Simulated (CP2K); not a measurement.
# CH7FNSi+ (SMILES [NH3+]C[SiH2]F) at PM6

Aim: the vertical electron affinity of CH7FNSi+ at PM6, from 2 runs. 

The results are computed with CP2K 2026.2.

2 further runs of the same task are left out: 1 that didn't finish, 1 set aside as unsound or not needed.

### 1 The system as given

CH7FNSi+ has 11 atoms, charge +1, and is taken as a singlet. SMILES: `[NH3+]C[SiH2]F`. Geometry: relaxed at GFN2-xTB. This is one conformer, not always the lowest.

Bond lengths: N1–C2 1.492 Å, C2–Si3 1.953 Å, Si3–F4 1.585 Å, N1–H5 1.027 Å, N1–H6 1.027 Å, N1–H7 1.029 Å, C2–H8 1.090 Å, C2–H9 1.090 Å, Si3–H10 1.449 Å, Si3–H11 1.450 Å. Some angles: N1–C2–Si3 114.2°, C2–Si3–F4 102.4°, N1–C2–H8 108.2°, N1–C2–H9 108.2°, Si3–C2–H8 109.8°, Si3–C2–H9 109.7°, C2–N1–H5 110.2°, C2–N1–H6 110.2°, C2–N1–H7 111.3°, C2–Si3–H10 107.4°.

### 2 Energy and gradient at PM6

Contents of molecule.xyz:

```xyz
11

N     -0.087850     1.377470    -0.364560
C     -0.624210     0.111100     0.214850
Si     0.625770    -1.388220     0.154840
F     -0.211170    -2.556230     0.824930
H      0.165040     1.237360    -1.350250
H      0.753110     1.672910     0.145860
H     -0.781920     2.135650    -0.312630
H     -1.536420    -0.148230    -0.321520
H     -0.915770     0.306190     1.246400
H      0.862320    -1.699520    -1.240930
H      1.751100    -1.048480     1.003010
```

Contents of gas.inp:

```
&GLOBAL
  PROJECT_NAME gas
  RUN_TYPE ENERGY_FORCE
  PRINT_LEVEL MEDIUM
&END
&FORCE_EVAL
  METHOD QUICKSTEP
  &DFT
    CHARGE 1
    MULTIPLICITY 1
    # Quickstep
    &QS
      METHOD PM6
      EPS_DEFAULT 1.0E-10
      &SE
        &COULOMB
          CUTOFF [angstrom] 50
          RC_RANGE [angstrom] 0
        &END
        &EXCHANGE
          CUTOFF [angstrom] 50
          RC_RANGE [angstrom] 0
        &END
      &END
    &END
    &POISSON
      PERIODIC NONE
      POISSON_SOLVER ANALYTIC
    &END
    # self-consistent field
    &SCF
      SCF_GUESS ATOMIC
      EPS_SCF 1.0E-07
      MAX_SCF 30
      &OT ON
        MINIMIZER CG
        PRECONDITIONER FULL_ALL
      &END
      &OUTER_SCF
        EPS_SCF 1.0E-07
        MAX_SCF 8
      &END
    &END
    &PRINT
      &MOMENTS
        PERIODIC F
        REFERENCE COM
        MAX_MOMENT 1
      &END
      &MO_CUBES
        NLUMO 1
        NHOMO -1
        WRITE_CUBE F
      &END
      &HIRSHFELD OFF
      &END
    &END
  &END
  # atoms, cell and kinds
  &SUBSYS
    &CELL
      ABC [angstrom] 13.3 14.7 12.6
      PERIODIC NONE
    &END
    &TOPOLOGY
      COORD_FILE_NAME molecule.xyz
      COORD_FILE_FORMAT XYZ
      &CENTER_COORDINATES
      &END
    &END
  &END
  # extra output
  &PRINT
    &FORCES ON
    &END
  &END
&END
```

Started as:

```bash
OMP_NUM_THREADS=1 cp2k.psmp gas.inp > gas.out
```

Standard output:

```text
CP2K| version string:                                       CP2K version 2026.2
[...]
 GLOBAL| Method name                                                        CP2K
[...]
 GLOBAL| Run type                                                   ENERGY_FORCE
[...]
                             - Atoms:                                         11
[...]
                             - Spherical basis functions:                     28
[...]
 Number of electrons:                                                         26
[...]
     1 OT CG       0.15E+00    0.0     0.27121881       -29.5889860833 -2.96E+01
[...]
     6 OT CG       0.39E+00    0.0     0.00000009       -34.4225928677 -7.88E-12
  *** SCF run converged in     6 steps ***
  Core-core repulsion energy [eV]:                           1661.81752010278751
  Core Hamiltonian energy [eV]:                             -1518.89701700071828
  Two-electron integral energy [eV]:                        -2159.21378192754537
  Electronic energy [eV]:                                   -2598.50390796449074
  Total energy [eV]:                                         -936.68638786170334
  Atomic reference energy [eV]:                               939.11309398795015
  Heat of formation [kcal/mol]:                                55.96117713206879
[...]
 SE_DIPOLE| Moment [Debye]         -0.35146705      -9.37896909       2.85834986
 SE_DIPOLE| Derivative [a.u.]       0.00000000       0.00000000       0.00000000
 *** WARNING in qs_scf_post_se.F:140 :: Printing of MO cube files not ***
 *** implemented for Semi-Empirical method.                           ***
 ENERGY| Total FORCE_EVAL ( QS ) energy [hartree]            -34.422592867728525
 FORCES| Atomic forces [hartree/bohr]
 FORCES|   Atom     x               y               z               |f|
 FORCES|      1  5.54238451E-03  9.04282294E-03 -4.85904364E-03   1.16662324E-02
 FORCES|      2  1.75149484E-02 -7.40603581E-05 -6.88356085E-03   1.88192006E-02
 FORCES|      3 -1.28795247E-02 -5.69570844E-03  6.74956963E-03   1.56166559E-02
 FORCES|      4  3.71048328E-03  1.90581554E-03 -2.01239821E-03   4.63136757E-03
 FORCES|      5  9.76737112E-04  2.84145749E-03 -5.09101325E-03   5.91154057E-03
 FORCES|      6  3.45324777E-03  4.66399007E-03  1.19093651E-03   5.92419221E-03
 FORCES|      7 -1.50247277E-03  2.77258064E-03 -1.97592409E-04   3.15969470E-03
 FORCES|      8 -1.47531049E-02 -1.05474267E-02 -4.52795358E-03   1.86923695E-02
 FORCES|      9 -6.19159647E-03 -4.26488868E-03  1.70918373E-02   1.86723336E-02
 FORCES|     10  2.37953877E-03 -9.43785276E-05  4.32460947E-05   2.38180232E-03
 FORCES|     11  1.74935902E-03 -5.50204021E-04 -1.50402757E-03   2.37172519E-03
 FORCES| Sum     1.66533454E-16  3.55618313E-16  1.80411242E-16
 FORCES| Total atomic force                                       4.32141171E-16
[...]
```

It took 0.64 s on 1 thread of Arm Neoverse V1, shared host.

### 3 Doublet neutral CH7FNSi

molecule.xyz is that of step 2.

Contents of qs.inp:

```
&GLOBAL
 PROJECT qs
 RUN_TYPE ENERGY_FORCE
 PRINT_LEVEL MEDIUM
&END GLOBAL
&FORCE_EVAL
 METHOD QS
 &DFT
  CHARGE 0
  MULTIPLICITY 2
  UKS T
  &QS
   METHOD PM6
   EPS_DEFAULT 1.0E-10
   &SE
    &COULOMB
     CUTOFF [angstrom] 50
     RC_RANGE [angstrom] 0
    &END COULOMB
    &EXCHANGE
     CUTOFF [angstrom] 50
     RC_RANGE [angstrom] 0
    &END EXCHANGE
   &END SE
  &END QS
  &POISSON
   PERIODIC NONE
   POISSON_SOLVER ANALYTIC
  &END POISSON
  &SCF
   SCF_GUESS ATOMIC
   EPS_SCF 1.0E-07
   MAX_SCF 100
   &DIAGONALIZATION
    ALGORITHM STANDARD
   &END DIAGONALIZATION
   &MIXING
    METHOD DIRECT_P_MIXING
    ALPHA 0.4
   &END MIXING
  &END SCF
  &PRINT
   &MOMENTS
    PERIODIC F
    REFERENCE COM
    MAX_MOMENT 1
   &END MOMENTS
   &MO ON
    ENERGIES T
    OCCUPATION_NUMBERS T
    NDIGITS 6
    &EACH
     QS_SCF 0
    &END EACH
    ADD_LAST NUMERIC
   &END MO
   &HIRSHFELD OFF
   &END HIRSHFELD
  &END PRINT
 &END DFT
 &SUBSYS
  &CELL
   ABC [angstrom] 13.3 14.7 12.6
   PERIODIC NONE
  &END CELL
  &TOPOLOGY
   COORD_FILE_NAME molecule.xyz
   COORD_FILE_FORMAT XYZ
   &CENTER_COORDINATES
   &END CENTER_COORDINATES
  &END TOPOLOGY
 &END SUBSYS
 &PRINT
  &FORCES ON
  &END FORCES
 &END PRINT
&END FORCE_EVAL
```

Started as:

```bash
OMP_NUM_THREADS=1 cp2k.psmp -i qs.inp > qs.out 2>&1
```

Standard output:

```text
CP2K| version string:                                       CP2K version 2026.2
[...]
 GLOBAL| Method name                                                        CP2K
[...]
 GLOBAL| Run type                                                   ENERGY_FORCE
[...]
                             - Atoms:                                         11
[...]
                             - Spherical basis functions:                     28
[...]
 Number of electrons:                                                         14
[...]
     1 P_Mix/Diag. 0.40E+00    0.0     0.40399780       -28.2018829420 -2.82E+01
[...]
    29 DIIS/Diag.  0.92E-07    0.0     0.00000010       -34.6023633508 -3.27E-13
  *** SCF run converged in    29 steps ***
  Core-core repulsion energy [eV]:                           1661.81752010278751
  Core Hamiltonian energy [eV]:                             -1541.58703545553863
  Two-electron integral energy [eV]:                        -2123.61735225956227
  Electronic energy [eV]:                                   -2603.39571158531999
  Total energy [eV]:                                         -941.57819148253225
  Atomic reference energy [eV]:                               939.11309398795015
  Heat of formation [kcal/mol]:                               -56.84650318804385
[...]
 SE_DIPOLE| Moment [Debye]         -0.49753100      -4.47095084       1.49273436
 SE_DIPOLE| Derivative [a.u.]       0.00000000       0.00000000       0.00000000
 ENERGY| Total FORCE_EVAL ( QS ) energy [hartree]            -34.602363350795621
 FORCES| Atomic forces [hartree/bohr]
 FORCES|   Atom     x               y               z               |f|
 FORCES|      1  1.22129333E-02  3.09979826E-02 -1.38606308E-02   3.60852844E-02
 FORCES|      2  8.22919023E-03 -7.15066604E-02  1.75089716E-02   7.40775684E-02
 FORCES|      3 -3.83612567E-02  3.91438003E-02  3.82866250E-03   5.49407114E-02
 FORCES|      4  3.39798386E-03 -8.62987137E-03  1.16684663E-03   9.34786100E-03
 FORCES|      5  5.39598451E-03  5.25043374E-03 -1.02185502E-02   1.26926148E-02
 FORCES|      6  9.55778094E-03  8.35025048E-03  3.89016581E-04   1.26976058E-02
 FORCES|      7 -1.26213101E-03  1.15532882E-02 -2.84678819E-03   1.19656026E-02
 FORCES|      8 -8.15353847E-03 -5.82494378E-03 -3.89734684E-03   1.07517195E-02
 FORCES|      9 -2.53586414E-03 -1.69845625E-03  1.02891785E-02   1.07323136E-02
 FORCES|     10  5.68095853E-03 -3.87855626E-03 -1.39979834E-03   7.01968118E-03
 FORCES|     11  5.83795887E-03 -3.75726721E-03 -9.59561437E-04   7.00853614E-03
 FORCES| Sum     5.27355937E-16  5.72458747E-16  4.92661467E-16
 FORCES| Total atomic force                                       9.21156134E-16
[...]
```

Wall time 0.3 s (1 thread of Arm Neoverse V1, shared host).

### 4 Results

At PM6:

| quantity | value |
| --- | --- |
| singlet CH7FNSi+: total energy | -34.42259 Eh |
| singlet CH7FNSi+: heat of formation at this unrelaxed shape | 56.0 kcal/mol |
| singlet CH7FNSi+: largest force on an atom | 0.968 eV/Å |
| doublet neutral CH7FNSi: total energy | -34.60236 Eh |
| doublet neutral CH7FNSi: dipole moment | 4.74 D |
| doublet neutral CH7FNSi: HOMO energy (highest over α and β) | -5.25 eV |
| doublet neutral CH7FNSi: heat of formation at this unrelaxed shape | -56.8 kcal/mol |
| doublet neutral CH7FNSi: largest force on an atom | 3.809 eV/Å |
| vertical electron affinity (to the doublet neutral) | 4.892 eV |

At fixed nuclei the extra electron is bound by 4.89 eV (113 kcal/mol). The largest force (singlet CH7FNSi+) is 0.97 eV/Å: the shape isn't a stationary point for this species at this level. 
